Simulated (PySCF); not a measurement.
# CH₅B₃Cl₂: core binding energies at several levels of theory, part 2 of 4

PySCF 2.14.0. Atoms count from 0. The steps go on from the part before.

## Step 4: X-ray photoelectron lines: B3LYP, X2C

Job settings and geometry (Å):

```
{"job": {"kind": "xps", "xc": "B3LYP"}, "charge": 0, "multiplicity": 1}
B      1.460170    -0.043330    -0.002720
C     -0.006841    -0.267040    -0.481638
B     -0.582322     1.174712    -0.620222
B     -0.756392    -0.908307     0.732252
Cl    -0.788078    -0.247210     2.354227
Cl    -1.635531    -2.405749     0.461576
H      2.359029    -0.524146    -0.651304
H      1.711477     0.603019     0.982444
H     -0.101428    -0.884628    -1.381718
H     -1.005786     1.525976    -1.695842
H     -0.600406     1.939089     0.311050
```

Level: delta-SCF UKS B3LYP, pcX-2 on the ionised atom, pcseg-1 elsewhere, spin-free X2C.

Output:

```text
ground state, core basis on atom 0 (B), 148 functions
  cycle   1  E = -1038.62428871  |g| = 4.00e-01
  cycle   2  E = -1038.60709701  |g| = 4.81e-01
  cycle   3  E = -1038.66894876  |g| = 5.18e-02
  cycle   4  E = -1038.66960864  |g| = 2.27e-02
  cycle   5  E = -1038.66974408  |g| = 7.12e-03
  cycle   6  E = -1038.66975695  |g| = 1.31e-03
  cycle   7  E = -1038.66975711  |g| = 1.96e-04
  E(ground) = -1038.66921765 Eh
hole in B 1s of atom 0
  cycle   1  E = -1031.01444139  |g| = 1.16e+00
  cycle   2  E = -1028.96621752  |g| = 1.95e+00
  cycle   3  E = -1031.25155358  |g| = 5.01e-01
  cycle   4  E = -1031.42706296  |g| = 1.32e-01
  cycle   5  E = -1031.43204798  |g| = 1.01e-01
  cycle   6  E = -1031.43777248  |g| = 2.41e-02
  cycle   7  E = -1031.43809336  |g| = 1.23e-02
  cycle   8  E = -1031.43821291  |g| = 3.97e-03
  cycle   9  E = -1031.43825284  |g| = 2.01e-03
  cycle  10  E = -1031.43827351  |g| = 1.01e-03
  cycle  11  E = -1031.43827596  |g| = 4.84e-04
  E(ion) = -1031.43783822 Eh   <S^2> = 0.7942   hole on atom = 1.000   binding energy = 196.776 eV
ground state, core basis on atom 1 (C), 148 functions
  cycle   1  E = -1038.67540478  |g| = 4.16e-02
  cycle   2  E = -1038.67537765  |g| = 1.53e-02
  cycle   3  E = -1038.67537222  |g| = 1.60e-02
  cycle   4  E = -1038.67543828  |g| = 1.27e-03
  cycle   5  E = -1038.67543902  |g| = 2.23e-04
  E(ground) = -1038.67500690 Eh
hole in C 1s of atom 1
  cycle   1  E = -1027.43360187  |g| = 1.53e+00
  cycle   2  E = -1026.78911941  |g| = 1.81e+00
  cycle   3  E = -1027.95308515  |g| = 3.20e-01
  cycle   4  E = -1027.98406884  |g| = 1.86e-01
  cycle   5  E = -1028.00353354  |g| = 3.28e-02
  cycle   6  E = -1028.00405224  |g| = 4.69e-03
  cycle   7  E = -1028.00406339  |g| = 1.34e-03
  cycle   8  E = -1028.00406636  |g| = 5.80e-04
  cycle   9  E = -1028.00406544  |g| = 3.31e-04
  E(ion) = -1028.00370980 Eh   <S^2> = 0.7588   hole on atom = 1.000   binding energy = 290.381 eV
ground state, core basis on atom 3 (B), 148 functions
  cycle   1  E = -1038.67296707  |g| = 3.95e-02
  cycle   2  E = -1038.67277630  |g| = 3.63e-02
  cycle   3  E = -1038.67310640  |g| = 1.23e-02
  cycle   4  E = -1038.67314919  |g| = 2.82e-03
  cycle   5  E = -1038.67314843  |g| = 2.90e-04
  E(ground) = -1038.67293971 Eh
hole in B 1s of atom 3
  cycle   1  E = -1030.93213031  |g| = 1.18e+00
  cycle   2  E = -1028.84859311  |g| = 2.24e+00
  cycle   3  E = -1031.29757579  |g| = 3.35e-01
  cycle   4  E = -1031.35644988  |g| = 1.66e-01
  cycle   5  E = -1031.36923330  |g| = 6.66e-02
  cycle   6  E = -1031.37042295  |g| = 2.57e-02
  cycle   7  E = -1031.37067486  |g| = 9.17e-03
  cycle   8  E = -1031.37089507  |g| = 6.03e-03
  cycle   9  E = -1031.37283121  |g| = 5.22e-02
  cycle  10  E = -1031.37186343  |g| = 2.62e-02
  cycle  11  E = -1031.37092380  |g| = 5.84e-03
  cycle  12  E = -1031.37080803  |g| = 2.99e-03
  cycle  13  E = -1031.37070294  |g| = 1.64e-03
  cycle  14  E = -1031.37071677  |g| = 1.14e-03
  cycle  15  E = -1031.37074527  |g| = 2.23e-03
  cycle  16  E = -1031.37076389  |g| = 2.44e-03
  cycle  17  E = -1031.37071981  |g| = 1.22e-03
  cycle  18  E = -1031.37070325  |g| = 4.62e-04
  E(ion) = -1031.37056149 Eh   <S^2> = 0.7686   hole on atom = 1.000   binding energy = 198.708 eV
ground state, core basis on atom 4 (Cl), 159 functions
  cycle   1  E = -1038.86104828  |g| = 2.64e-01
  cycle   2  E = -1038.86120878  |g| = 4.05e-02
  cycle   3  E = -1038.86123560  |g| = 2.32e-02
  cycle   4  E = -1038.86131319  |g| = 6.31e-03
  cycle   5  E = -1038.86132544  |g| = 1.24e-03
  cycle   6  E = -1038.86132567  |g| = 2.58e-04
  E(ground) = -1038.86093398 Eh
hole in Cl 1s of atom 4
  cycle   1  E = -933.73593901  |g| = 5.52e+00
  cycle   2  E = -934.26605855  |g| = 2.12e+00
  cycle   3  E = -934.77819539  |g| = 6.71e-01
  cycle   4  E = -934.94257900  |g| = 2.59e-01
  cycle   5  E = -934.97765476  |g| = 9.65e-02
  cycle   6  E = -934.98230071  |g| = 1.71e-02
  cycle   7  E = -934.98243838  |g| = 6.51e-03
  cycle   8  E = -934.98246036  |g| = 1.46e-03
  cycle   9  E = -934.98246165  |g| = 2.22e-04
  E(ion) = -934.98183093 Eh   <S^2> = 0.7511   hole on atom = 1.000   binding energy = 2826.694 eV
hole in Cl 2p of atom 4
  cycle   1  E = -1030.80161994  |g| = 1.66e+00
  cycle   2  E = -1030.85697568  |g| = 1.20e+00
  cycle   3  E = -1031.22522872  |g| = 2.44e-01
  cycle   4  E = -1031.25233684  |g| = 1.32e-01
  cycle   5  E = -1031.26198815  |g| = 3.15e-02
  cycle   6  E = -1031.26244297  |g| = 7.71e-03
  cycle   7  E = -1031.26247361  |g| = 1.57e-03
  cycle   8  E = -1031.26247427  |g| = 6.54e-04
  cycle   9  E = -1031.26247433  |g| = 1.43e-04
  E(ion) = -1031.26196790 Eh   <S^2> = 0.7519   hole on atom = 1.001   binding energy = 206.778 eV
  2p3/2 = 206.131 eV   2p1/2 = 207.781 eV
```

Run time: 45 s. Hardware: 1 thread of Arm Neoverse V1, shared host; peak memory 0.61 GiB.

The holes in one table. −ε is the ground-state orbital energy:

```
       hole  stands for              environment  ΔSCF (eV; 2p as the shell's mean)  −ε (eV)   ⟨S²⟩
  B1s on B0      B0, B2   boron bonded to C, 2 H                             196.78    184.6  0.794
  C1s on C1          C1     sp3 CH bonded to 3 B                             290.38    277.0  0.759
  B1s on B3          B3  boron bonded to C, 2 Cl                             198.71    186.9  0.769
Cl1s on Cl4    Cl4, Cl5     chlorine bonded to B                            2826.69   2772.5  0.751
Cl2p on Cl4    Cl4, Cl5     chlorine bonded to B                             206.68    196.7  0.752
```

Each hole run stands for the others of its class of like atoms.

With the spin-orbit splitting: Cl4 2p3/2 206.13, 2p1/2 207.78 eV. The table gives each 2p level as the mean over the whole 2p shell (two parts 2p3/2, one part 2p1/2), which differs a little from the single hole in the log.

## Step 5: Core-electron binding energies: PBE0, X2C

Settings changed since step 4:

```diff
@@ -1,2 +1,2 @@
-{"job": {"kind": "xps", "xc": "B3LYP"}, "charge": 0, "multiplicity": 1}
+{"job": {"kind": "xps", "xc": "PBE0"}, "charge": 0, "multiplicity": 1}
 B      1.460170    -0.043330    -0.002720
```

Level: delta-SCF UKS PBE0, pcX-2 on the ionised atom, pcseg-1 elsewhere, spin-free X2C.

Output:

```text
ground state, core basis on atom 0 (B), 148 functions
  cycle   1  E = -1038.11838099  |g| = 3.60e-01
  cycle   2  E = -1038.11034485  |g| = 4.12e-01
  cycle   3  E = -1038.15556739  |g| = 4.70e-02
  cycle   4  E = -1038.15609412  |g| = 2.14e-02
  cycle   5  E = -1038.15621328  |g| = 5.83e-03
  cycle   6  E = -1038.15622590  |g| = 8.74e-04
  cycle   7  E = -1038.15622739  |g| = 1.58e-04
  E(ground) = -1038.15611080 Eh
hole in B 1s of atom 0
  cycle   1  E = -1030.52459440  |g| = 1.16e+00
  cycle   2  E = -1028.62235906  |g| = 1.86e+00
  cycle   3  E = -1030.75861085  |g| = 5.02e-01
  cycle   4  E = -1030.93791192  |g| = 1.14e-01
  cycle   5  E = -1030.94210017  |g| = 8.99e-02
  cycle   6  E = -1030.94660460  |g| = 2.20e-02
  cycle   7  E = -1030.94691917  |g| = 1.29e-02
  cycle   8  E = -1030.94707253  |g| = 5.63e-03
  cycle   9  E = -1030.94717247  |g| = 2.88e-03
  cycle  10  E = -1030.94722056  |g| = 1.19e-03
  cycle  11  E = -1030.94722446  |g| = 5.08e-04
  cycle  12  E = -1030.94722561  |g| = 1.58e-04
  E(ion) = -1030.94719704 Eh   <S^2> = 0.8257   hole on atom = 1.000   binding energy = 196.165 eV
ground state, core basis on atom 1 (C), 148 functions
  cycle   1  E = -1038.16281453  |g| = 5.77e-02
  cycle   2  E = -1038.16280011  |g| = 1.25e-02
  cycle   3  E = -1038.16277736  |g| = 1.54e-02
  cycle   4  E = -1038.16284311  |g| = 9.32e-04
  cycle   5  E = -1038.16284107  |g| = 1.51e-04
  E(ground) = -1038.16283774 Eh
hole in C 1s of atom 1
  cycle   1  E = -1026.93655033  |g| = 1.53e+00
  cycle   2  E = -1026.43854116  |g| = 1.69e+00
  cycle   3  E = -1027.46136365  |g| = 3.03e-01
  cycle   4  E = -1027.49260611  |g| = 1.57e-01
  cycle   5  E = -1027.50639219  |g| = 2.87e-02
  cycle   6  E = -1027.50679698  |g| = 3.91e-03
  cycle   7  E = -1027.50680939  |g| = 1.37e-03
  cycle   8  E = -1027.50681186  |g| = 5.54e-04
  cycle   9  E = -1027.50680921  |g| = 3.34e-04
  E(ion) = -1027.50685074 Eh   <S^2> = 0.7616   hole on atom = 1.000   binding energy = 289.964 eV
ground state, core basis on atom 3 (B), 148 functions
  cycle   1  E = -1038.16132117  |g| = 5.16e-02
  cycle   2  E = -1038.16117503  |g| = 3.57e-02
  cycle   3  E = -1038.16144307  |g| = 1.79e-02
  cycle   4  E = -1038.16153178  |g| = 2.85e-03
  cycle   5  E = -1038.16153240  |g| = 2.53e-04
  E(ground) = -1038.16171210 Eh
hole in B 1s of atom 3
  cycle   1  E = -1030.44363466  |g| = 1.19e+00
  cycle   2  E = -1028.71625741  |g| = 2.09e+00
  cycle   3  E = -1030.80803231  |g| = 3.36e-01
  cycle   4  E = -1030.86961883  |g| = 1.28e-01
  cycle   5  E = -1030.87766593  |g| = 5.51e-02
  cycle   6  E = -1030.87934757  |g| = 1.17e-02
  cycle   7  E = -1030.87945518  |g| = 3.18e-03
  cycle   8  E = -1030.87947469  |g| = 1.42e-03
  cycle   9  E = -1030.87947834  |g| = 6.43e-04
  cycle  10  E = -1030.87948053  |g| = 1.95e-04
  E(ion) = -1030.87970206 Eh   <S^2> = 0.7792   hole on atom = 1.000   binding energy = 198.154 eV
ground state, core basis on atom 4 (Cl), 159 functions
  cycle   1  E = -1038.34937788  |g| = 3.24e-01
  cycle   2  E = -1038.34951630  |g| = 3.10e-02
  cycle   3  E = -1038.34953481  |g| = 1.73e-02
  cycle   4  E = -1038.34957362  |g| = 3.78e-03
  cycle   5  E = -1038.34957938  |g| = 5.96e-04
  cycle   6  E = -1038.34958017  |g| = 1.29e-04
  E(ground) = -1038.34943013 Eh
hole in Cl 1s of atom 4
  cycle   1  E = -933.24540549  |g| = 5.51e+00
  cycle   2  E = -933.89536894  |g| = 1.99e+00
  cycle   3  E = -934.35242153  |g| = 5.63e-01
  cycle   4  E = -934.46525483  |g| = 2.16e-01
  cycle   5  E = -934.49020217  |g| = 7.26e-02
  cycle   6  E = -934.49278784  |g| = 1.29e-02
  cycle   7  E = -934.49287033  |g| = 4.38e-03
  cycle   8  E = -934.49287872  |g| = 1.07e-03
  cycle   9  E = -934.49287972  |g| = 1.68e-04
  E(ion) = -934.49250385 Eh   <S^2> = 0.7512   hole on atom = 1.000   binding energy = 2826.091 eV
hole in Cl 2p of atom 4
  cycle   1  E = -1030.29587993  |g| = 1.66e+00
  cycle   2  E = -1030.42521050  |g| = 1.11e+00
  cycle   3  E = -1030.73103316  |g| = 2.05e-01
  cycle   4  E = -1030.74988988  |g| = 1.12e-01
  cycle   5  E = -1030.75681102  |g| = 2.53e-02
  cycle   6  E = -1030.75711142  |g| = 5.58e-03
  cycle   7  E = -1030.75712632  |g| = 1.25e-03
  cycle   8  E = -1030.75712677  |g| = 5.39e-04
  cycle   9  E = -1030.75712747  |g| = 1.28e-04
  E(ion) = -1030.75686004 Eh   <S^2> = 0.7522   hole on atom = 1.001   binding energy = 206.604 eV
  2p3/2 = 205.960 eV   2p1/2 = 207.606 eV
```

Wall time 41 s (1 thread of Arm Neoverse V1, shared host); peak memory 0.66 GiB.

The holes in one table. −ε is the ground-state orbital energy:

```
       hole  stands for              environment  ΔSCF (eV; 2p as the shell's mean)  −ε (eV)   ⟨S²⟩
  B1s on B0      B0, B2   boron bonded to C, 2 H                             196.16    185.6  0.826
  C1s on C1          C1     sp3 CH bonded to 3 B                             289.96    278.5  0.762
  B1s on B3          B3  boron bonded to C, 2 Cl                             198.15    187.9  0.779
Cl1s on Cl4    Cl4, Cl5     chlorine bonded to B                            2826.09   2777.5  0.751
Cl2p on Cl4    Cl4, Cl5     chlorine bonded to B                             206.51    198.0  0.752
```

Each hole run stands for the others of its class of like atoms.

With the spin-orbit splitting: Cl4 2p3/2 205.96, 2p1/2 207.61 eV. The table gives each 2p level as the mean over the whole 2p shell (two parts 2p3/2, one part 2p1/2), which differs a little from the single hole in the log.

## Step 6: Core-electron binding energies: PBE, X2C

Settings changed since step 5:

```diff
@@ -1,2 +1,2 @@
-{"job": {"kind": "xps", "xc": "PBE0"}, "charge": 0, "multiplicity": 1}
+{"job": {"kind": "xps", "xc": "PBE"}, "charge": 0, "multiplicity": 1}
 B      1.460170    -0.043330    -0.002720
```

With the program's defaults for keys left out, this is: delta-SCF UKS PBE, pcX-2 on the ionised atom, pcseg-1 elsewhere, spin-free X2C.

Output:

```text
ground state, core basis on atom 0 (B), 148 functions
  cycle   1  E = -1038.00374115  |g| = 4.32e-01
  cycle   2  E = -1037.93809432  |g| = 6.51e-01
  cycle   3  E = -1038.05686888  |g| = 8.14e-02
  cycle   4  E = -1038.05883118  |g| = 2.10e-02
  cycle   5  E = -1038.05896717  |g| = 4.81e-03
  cycle   6  E = -1038.05897575  |g| = 2.02e-03
  cycle   7  E = -1038.05897839  |g| = 5.80e-04
  cycle   8  E = -1038.05897899  |g| = 1.82e-04
  E(ground) = -1038.05875065 Eh
hole in B 1s of atom 0
  cycle   1  E = -1030.43876192  |g| = 1.17e+00
  cycle   2  E = -1027.89666489  |g| = 2.18e+00
  cycle   3  E = -1030.65823975  |g| = 5.29e-01
  cycle   4  E = -1030.68524869  |g| = 5.05e-01
  cycle   5  E = -1030.85754252  |g| = 1.28e-01
  cycle   6  E = -1030.86794290  |g| = 7.28e-02
  cycle   7  E = -1030.87096115  |g| = 3.01e-02
  cycle   8  E = -1030.87172279  |g| = 1.04e-02
  cycle   9  E = -1030.87178728  |g| = 3.68e-03
  cycle  10  E = -1030.87179828  |g| = 1.68e-03
  cycle  11  E = -1030.87180149  |g| = 9.89e-04
  cycle  12  E = -1030.87180045  |g| = 5.11e-04
  cycle  13  E = -1030.87180176  |g| = 1.81e-04
  E(ion) = -1030.87168651 Eh   <S^2> = 0.8567   hole on atom = 1.000   binding energy = 195.570 eV
ground state, core basis on atom 1 (C), 148 functions
  cycle   1  E = -1038.06495235  |g| = 7.22e-02
  cycle   2  E = -1038.06485035  |g| = 2.37e-02
  cycle   3  E = -1038.06462691  |g| = 3.70e-02
  cycle   4  E = -1038.06499988  |g| = 3.00e-03
  cycle   5  E = -1038.06500321  |g| = 5.67e-04
  cycle   6  E = -1038.06500354  |g| = 9.83e-05
  E(ground) = -1038.06490720 Eh
hole in C 1s of atom 1
  cycle   1  E = -1026.84752978  |g| = 1.54e+00
  cycle   2  E = -1025.50104869  |g| = 2.22e+00
  cycle   3  E = -1027.30167288  |g| = 4.57e-01
  cycle   4  E = -1027.32416204  |g| = 4.09e-01
  cycle   5  E = -1027.41879199  |g| = 6.60e-02
  cycle   6  E = -1027.42081141  |g| = 1.28e-02
  cycle   7  E = -1027.42090188  |g| = 3.55e-03
  cycle   8  E = -1027.42090885  |g| = 9.12e-04
  cycle   9  E = -1027.42090947  |g| = 3.71e-04
  E(ion) = -1027.42088922 Eh   <S^2> = 0.7599   hole on atom = 1.000   binding energy = 289.638 eV
ground state, core basis on atom 3 (B), 148 functions
  cycle   1  E = -1038.06252856  |g| = 6.28e-02
  cycle   2  E = -1038.06183008  |g| = 5.79e-02
  cycle   3  E = -1038.06246555  |g| = 3.43e-02
  cycle   4  E = -1038.06279083  |g| = 7.25e-03
  cycle   5  E = -1038.06280256  |g| = 8.16e-04
  cycle   6  E = -1038.06280277  |g| = 1.11e-04
  E(ground) = -1038.06297636 Eh
hole in B 1s of atom 3
  cycle   1  E = -1030.36182059  |g| = 1.20e+00
  cycle   2  E = -1027.43981831  |g| = 2.56e+00
  cycle   3  E = -1030.71765116  |g| = 3.57e-01
  cycle   4  E = -1030.73243041  |g| = 3.15e-01
  cycle   5  E = -1030.78897106  |g| = 1.57e-01
  cycle   6  E = -1030.80478593  |g| = 2.05e-02
  cycle   7  E = -1030.80502677  |g| = 4.89e-03
  cycle   8  E = -1030.80503912  |g| = 2.16e-03
  cycle   9  E = -1030.80504227  |g| = 1.13e-03
  cycle  10  E = -1030.80504399  |g| = 2.89e-04
  E(ion) = -1030.80527884 Eh   <S^2> = 0.7775   hole on atom = 1.000   binding energy = 197.492 eV
ground state, core basis on atom 4 (Cl), 159 functions
  cycle   1  E = -1038.25305411  |g| = 4.14e-01
  cycle   2  E = -1038.25317709  |g| = 4.90e-02
  cycle   3  E = -1038.25306480  |g| = 3.97e-02
  cycle   4  E = -1038.25332043  |g| = 1.34e-02
  cycle   5  E = -1038.25337372  |g| = 2.86e-03
  cycle   6  E = -1038.25337922  |g| = 8.52e-04
  cycle   7  E = -1038.25337860  |g| = 8.73e-05
  E(ground) = -1038.25312953 Eh
hole in Cl 1s of atom 4
  cycle   1  E = -933.19420267  |g| = 5.56e+00
  cycle   2  E = -932.84710532  |g| = 2.62e+00
  cycle   3  E = -932.03619045  |g| = 1.92e+00
  cycle   4  E = -934.37856022  |g| = 3.33e-01
  cycle   5  E = -934.35203553  |g| = 4.00e-01
  cycle   6  E = -934.44730233  |g| = 9.06e-02
  cycle   7  E = -934.45188211  |g| = 3.54e-02
  cycle   8  E = -934.45250206  |g| = 1.07e-02
  cycle   9  E = -934.45257312  |g| = 2.16e-03
  cycle  10  E = -934.45257446  |g| = 5.94e-04
  cycle  11  E = -934.45257525  |g| = 1.63e-04
  E(ion) = -934.45203575 Eh   <S^2> = 0.7509   hole on atom = 1.000   binding energy = 2824.572 eV
hole in Cl 2p of atom 4
  cycle   1  E = -1030.21230152  |g| = 1.67e+00
  cycle   2  E = -1029.61505094  |g| = 1.67e+00
  cycle   3  E = -1030.48939331  |g| = 5.22e-01
  cycle   4  E = -1030.63401278  |g| = 2.79e-01
  cycle   5  E = -1030.67388248  |g| = 9.12e-02
  cycle   6  E = -1030.67750475  |g| = 3.61e-02
  cycle   7  E = -1030.67818525  |g| = 7.96e-03
  cycle   8  E = -1030.67821543  |g| = 3.01e-03
  cycle   9  E = -1030.67821968  |g| = 8.04e-04
  cycle  10  E = -1030.67821992  |g| = 1.70e-04
  E(ion) = -1030.67782416 Eh   <S^2> = 0.7513   hole on atom = 1.001   binding energy = 206.135 eV
  2p3/2 = 205.463 eV   2p1/2 = 207.124 eV
```

It took 21 s on 1 thread of Arm Neoverse V1, shared host; peak memory 0.54 GiB.

The holes in one table. −ε is the ground-state orbital energy:

```
       hole  stands for              environment  ΔSCF (eV; 2p as the shell's mean)  −ε (eV)   ⟨S²⟩
  B1s on B0      B0, B2   boron bonded to C, 2 H                  195.57 (doubtful)    178.0  0.857
  C1s on C1          C1     sp3 CH bonded to 3 B                             289.64    269.4  0.760
  B1s on B3          B3  boron bonded to C, 2 Cl                             197.49    180.2  0.778
Cl1s on Cl4    Cl4, Cl5     chlorine bonded to B                            2824.57   2748.9  0.751
Cl2p on Cl4    Cl4, Cl5     chlorine bonded to B                             206.02    190.7  0.751
```

Each hole run stands for the others of its class of like atoms.

Doubtful: the ion did not converge, its hole moved, or its ⟨S²⟩ is well above 0.75.

With the spin-orbit splitting: Cl4 2p3/2 205.46, 2p1/2 207.12 eV. The table gives each 2p level as the mean over the whole 2p shell (two parts 2p3/2, one part 2p1/2), which differs a little from the single hole in the log.

(Part 2 of 4 ends here.)
